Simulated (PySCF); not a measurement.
**C₃H₉B: NMR shifts, electronic excitations and K edges in gas and solvents**

Aim: compute the NMR shifts, electronic excitations and K edges of C₃H₉B (`BCCC`), and see what a dielectric continuum does where one was used.

Programs: PySCF 2.14.0, with density-fitted response routines of our own. Each step states its level of theory. These are calculated values for one molecule, in the gas phase or a continuum, unless marked as measured. Atoms count from 0, in the outputs and in this text.

## Step 1: Starting geometry

13 atoms, charge 0, multiplicity 1; geometry from: GFN2-xTB. The atoms were then displaced at random by about 0.01 Å, so the start is not that level's minimum.

Bonds of the start (Å): B0–C1 1.59, C1–C2 1.54, C2–C3 1.47, B0–H4 1.14, B0–H5 1.18, C1–H6 1.09, C1–H7 1.10, C2–H8 1.08, C2–H9 1.11, C3–H10 1.11, C3–H11 1.08, C3–H12 1.12.

## Step 2: Geometry optimisation at PBE0-D3(BJ)/def2-SVP

The job: settings as JSON, then the geometry in Å.

```
{"job": {"xc": "PBE0", "basis": "def2-SVP", "d3": "d3bj", "grid": 1, "shake": 0.01, "kind": "geom"}, "charge": 0, "multiplicity": 1}
B      2.019800     0.671610     0.528740
C      0.504500     0.654210     0.036020
C     -0.274070    -0.656640     0.216070
C     -1.650800    -0.559450    -0.299290
H      2.513910    -0.252240     0.973610
H      2.600360     1.697720     0.413070
H     -0.039510     1.460120     0.531450
H      0.501730     0.935560    -1.029020
H      0.268160    -1.450840    -0.280250
H     -0.275930    -0.914730     1.295570
H     -2.216900    -1.507770    -0.147260
H     -1.683880    -0.320190    -1.350680
H     -2.261550     0.225750     0.223050
```

Started as:

```bash
> OMP_NUM_THREADS=1 python probes_run.py task.json out
```

This one command runs all jobs of the session in turn.

Standard output:

```text
step   0  E = -144.26741878  max force = 0.041902
step   1  E = -144.27366326  max force = 0.007533
step   2  E = -144.27408664  max force = 0.001767
step   3  E = -144.27417654  max force = 0.001030
step   4  E = -144.27423829  max force = 0.000865
step   5  E = -144.27431752  max force = 0.001363
step   6  E = -144.27435158  max force = 0.000910
step   7  E = -144.27436009  max force = 0.000204
optimisation converged
```

Run time: 21 s. Hardware: 1 thread of Intel Xeon Platinum 8488C, shared host; peak memory 0.42 GiB.

Step by step:

```
step  energy from step 0 (eV)  largest force component (eV/Å)
   0                   0.0000                          2.1547
   1                  -0.1699                          0.3874
   2                  -0.1814                          0.0909
   3                  -0.1839                          0.0530
   4                  -0.1856                          0.0445
   5                  -0.1877                          0.0701
   6                  -0.1887                          0.0468
   7                  -0.1889                          0.0105
```

Close pairs (by a distance rule), those that changed most:

```
  bond  before (Å)  after (Å)  change (Å)
 B0–H4       1.138      1.213      +0.075
 C2–C3       1.473      1.520      +0.047
 B0–C1       1.593      1.556      -0.038
 B0–H5       1.185      1.212      +0.027
C3–H11       1.079      1.103      +0.024
 C2–H8       1.082      1.104      +0.022
C3–H12       1.124      1.102      -0.021
 C1–H6       1.091      1.111      +0.020
```

The final coordinates are the input of the step that follows.

```csv
at the end point,value
point group (found at 0.08 Å tolerance),Cs
"rotational constants (GHz, main isotopes)","25.188, 3.731, 3.456"
dipole moment (D),0.70
```

## Step 3: NMR shieldings: PBE0/pcSseg-1 in chloroform

The job: settings as JSON, then the geometry in Å.

```
{"job": {"kind": "nmr", "xc": "PBE0", "basis": "pcSseg-1", "solvent": "chloroform", "pop": true}, "charge": 0, "multiplicity": 1}
B      1.916020     0.788412     0.679423
C      0.470414     0.677415     0.114645
C     -0.233036    -0.675132     0.150647
C     -1.642359    -0.649735    -0.419106
H      2.501628    -0.162959     1.152393
H      2.487303     1.856675     0.649880
H     -0.129958     1.452007     0.638008
H      0.508669     1.078602    -0.920786
H      0.375738    -1.413144    -0.399891
H     -0.260966    -1.040318     1.191801
H     -2.122018    -1.639258    -0.371309
H     -1.641050    -0.331357    -1.474681
H     -2.283283     0.057365     0.132893
```

With the program's defaults for keys left out, this is: GIAO PBE0/pcSseg-1 NMR shielding, non-relativistic, IEF-PCM chloroform.

Standard output:

```text
coarse grid: 9928 points
cycle   1  E = -144.2948025365  dE =  1.637e-02  |g| = 3.482e-01  |ddm| = 2.834e+00
cycle   2  E = -144.2901399869  dE =  4.663e-03  |g| = 3.837e-01  |ddm| = 6.310e-01
cycle   3  E = -144.3293767968  dE = -3.924e-02  |g| = 2.482e-02  |ddm| = 3.355e-01
cycle   4  E = -144.3295100232  dE = -1.332e-04  |g| = 1.099e-02  |ddm| = 3.100e-02
cycle   5  E = -144.3295413298  dE = -3.131e-05  |g| = 2.438e-03  |ddm| = 9.932e-03
cycle   6  E = -144.3295426359  dE = -1.306e-06  |g| = 5.986e-04  |ddm| = 1.991e-03
final grid: 93184 points
cycle   7  E = -144.3524156968  dE = -2.326e-05  |g| = 6.665e-03  |ddm| = 1.946e-02
cycle   8  E = -144.3524121113  dE =  3.586e-06  |g| = 7.725e-03  |ddm| = 1.186e-02
cycle   9  E = -144.3524276914  dE = -1.558e-05  |g| = 3.199e-04  |ddm| = 6.159e-03
cycle  10  E = -144.3524277182  dE = -2.682e-08  |g| = 9.047e-05  |ddm| = 3.547e-04
cycle  11  E = -144.3524277202  dE = -1.992e-09  |g| = 2.809e-05  |ddm| = 8.242e-05
cycle  12  E = -144.3524277204  dE = -1.870e-10  |g| = 4.863e-06  |ddm| = 2.319e-05
converged SCF energy = -144.3524277204

GIAO shielding tensors (ppm)
atom      isotropic    diamagn.    paramagn.     s11        s22        s33       span
  0 B        9.519     191.259    -181.740    -71.953    -21.505    122.014    193.966
  1 C      145.955     250.693    -104.738    109.715    163.806    164.345     54.630
  2 C      160.460     246.299     -85.839    145.248    163.521    172.612     27.364
  3 C      166.059     246.351     -80.292    152.329    160.774    185.075     32.746
  4 H       23.563      28.817      -5.254     15.910     27.110     27.669     11.759
  5 H       23.547      28.487      -4.940     16.784     26.652     27.204     10.420
  6 H       29.558      30.593      -1.035     25.156     28.828     34.690      9.534
  7 H       29.525      30.721      -1.195     25.123     28.781     34.672      9.549
  8 H       29.641      31.213      -1.572     25.305     28.261     35.356     10.050
  9 H       29.638      31.111      -1.473     25.265     28.261     35.387     10.123
 10 H       30.017      28.346       1.671     25.499     27.582     36.971     11.472
 11 H       30.342      29.553       0.789     26.854     28.240     35.932      9.078
 12 H       30.356      29.469       0.887     26.869     28.273     35.926      9.058
```

It took 7.5 s on 1 thread of Intel Xeon Platinum 8488C, shared host; peak memory 0.58 GiB.

The references, computed at this level on geometries of the same kind, shield at (ppm): 1H TMS 31.25, 13C TMS 185.2, 11B BF3·OEt2 101.2. Their shielding less the atom's gives the shift. The references are single molecules in the same continuum. Atoms listed in one row are averaged.

| atoms | environment | σ (ppm) | δ (ppm) |
| --- | --- | --- | --- |
| C1 | sp3 CH2 bonded to B | 146.0 | 39.2 |
| C2 | sp3 CH2 | 160.5 | 24.7 |
| C3 | methyl carbon | 166.1 | 19.1 |
| H4, H5 | hydrogen on a boron bonded to C | 23.55 | 7.69 |
| H6, H7 | hydrogen on an sp3 CH2 bonded to B | 29.54 | 1.71 |
| H8, H9 | hydrogen on an sp3 CH2 | 29.64 | 1.61 |
| H10, H11, H12 | hydrogen on a methyl carbon | 30.24 | 1.01 |
| B0 | boron bonded to C, 2 H | 9.5 | 91.7 |

Charges from the same density, by scheme (e):

```
atoms  Mulliken    IAO  Hirshfeld  ESP fit
   B0      0.20   0.08       0.16     0.41
   C1     -0.47  -0.41      -0.14    -0.22
   C2     -0.27  -0.24      -0.06     0.34
   C3     -0.28  -0.41      -0.12    -0.44
```

Mayer bond orders: B0–C1 1.04, C1–C2 1.02, C2–C3 1.06.

## Step 4: NMR shieldings: PBE0/pcSseg-1 in cyclohexane

Same as in step 3 but for these lines:

```diff
@@ -1,2 +1,2 @@
-{"job": {"kind": "nmr", "xc": "PBE0", "basis": "pcSseg-1", "solvent": "chloroform", "pop": true}, "charge": 0, "multiplicity": 1}
+{"job": {"kind": "nmr", "xc": "PBE0", "basis": "pcSseg-1", "solvent": "cyclohexane", "pop": false}, "charge": 0, "multiplicity": 1}
 B      1.916020     0.788412     0.679423
```

Method: GIAO PBE0/pcSseg-1 NMR shielding, non-relativistic, IEF-PCM cyclohexane.

Standard output:

```text
coarse grid: 9928 points
cycle   1  E = -144.2941599267  dE =  1.689e-02  |g| = 3.494e-01  |ddm| = 2.834e+00
cycle   2  E = -144.2887901461  dE =  5.370e-03  |g| = 3.881e-01  |ddm| = 6.371e-01
cycle   3  E = -144.3289306015  dE = -4.014e-02  |g| = 2.577e-02  |ddm| = 3.437e-01
cycle   4  E = -144.3290745384  dE = -1.439e-04  |g| = 1.136e-02  |ddm| = 3.301e-02
cycle   5  E = -144.3291077371  dE = -3.320e-05  |g| = 2.488e-03  |ddm| = 1.030e-02
cycle   6  E = -144.3291090949  dE = -1.358e-06  |g| = 6.210e-04  |ddm| = 2.089e-03
final grid: 93184 points
cycle   7  E = -144.3519795969  dE = -2.313e-05  |g| = 6.695e-03  |ddm| = 1.946e-02
cycle   8  E = -144.3519756871  dE =  3.910e-06  |g| = 7.826e-03  |ddm| = 1.207e-02
cycle   9  E = -144.3519916873  dE = -1.600e-05  |g| = 3.333e-04  |ddm| = 6.324e-03
cycle  10  E = -144.3519917162  dE = -2.889e-08  |g| = 9.234e-05  |ddm| = 3.696e-04
cycle  11  E = -144.3519917183  dE = -2.063e-09  |g| = 2.817e-05  |ddm| = 8.220e-05
cycle  12  E = -144.3519917185  dE = -1.842e-10  |g| = 5.167e-06  |ddm| = 2.333e-05
converged SCF energy = -144.3519917185

GIAO shielding tensors (ppm)
atom      isotropic    diamagn.    paramagn.     s11        s22        s33       span
  0 B        9.101     191.301    -182.200    -71.697    -23.131    122.130    193.827
  1 C      145.840     250.699    -104.859    109.856    163.439    164.226     54.370
  2 C      160.288     246.261     -85.972    145.170    163.357    172.337     27.167
  3 C      165.764     246.248     -80.484    152.082    160.469    184.739     32.657
  4 H       23.523      28.733      -5.210     15.893     27.052     27.624     11.731
  5 H       23.509      28.424      -4.915     16.762     26.608     27.158     10.395
  6 H       29.603      30.669      -1.066     25.212     28.869     34.728      9.516
  7 H       29.569      30.795      -1.225     25.177     28.822     34.710      9.533
  8 H       29.646      31.216      -1.570     25.320     28.260     35.359     10.039
  9 H       29.643      31.115      -1.472     25.278     28.260     35.390     10.112
 10 H       30.013      28.343       1.670     25.507     27.581     36.950     11.443
 11 H       30.352      29.554       0.798     26.880     28.252     35.925      9.046
 12 H       30.367      29.471       0.896     26.895     28.285     35.920      9.026
```

Wall time 6.2 s (1 thread of Intel Xeon Platinum 8488C, shared host); peak memory 0.59 GiB.

In short: δ C1 39.0, C2 24.5, C3 19.1, B0 91.9, H4 7.74, H6 1.67 ppm (means over like atoms).

[end of part 1 of 2]
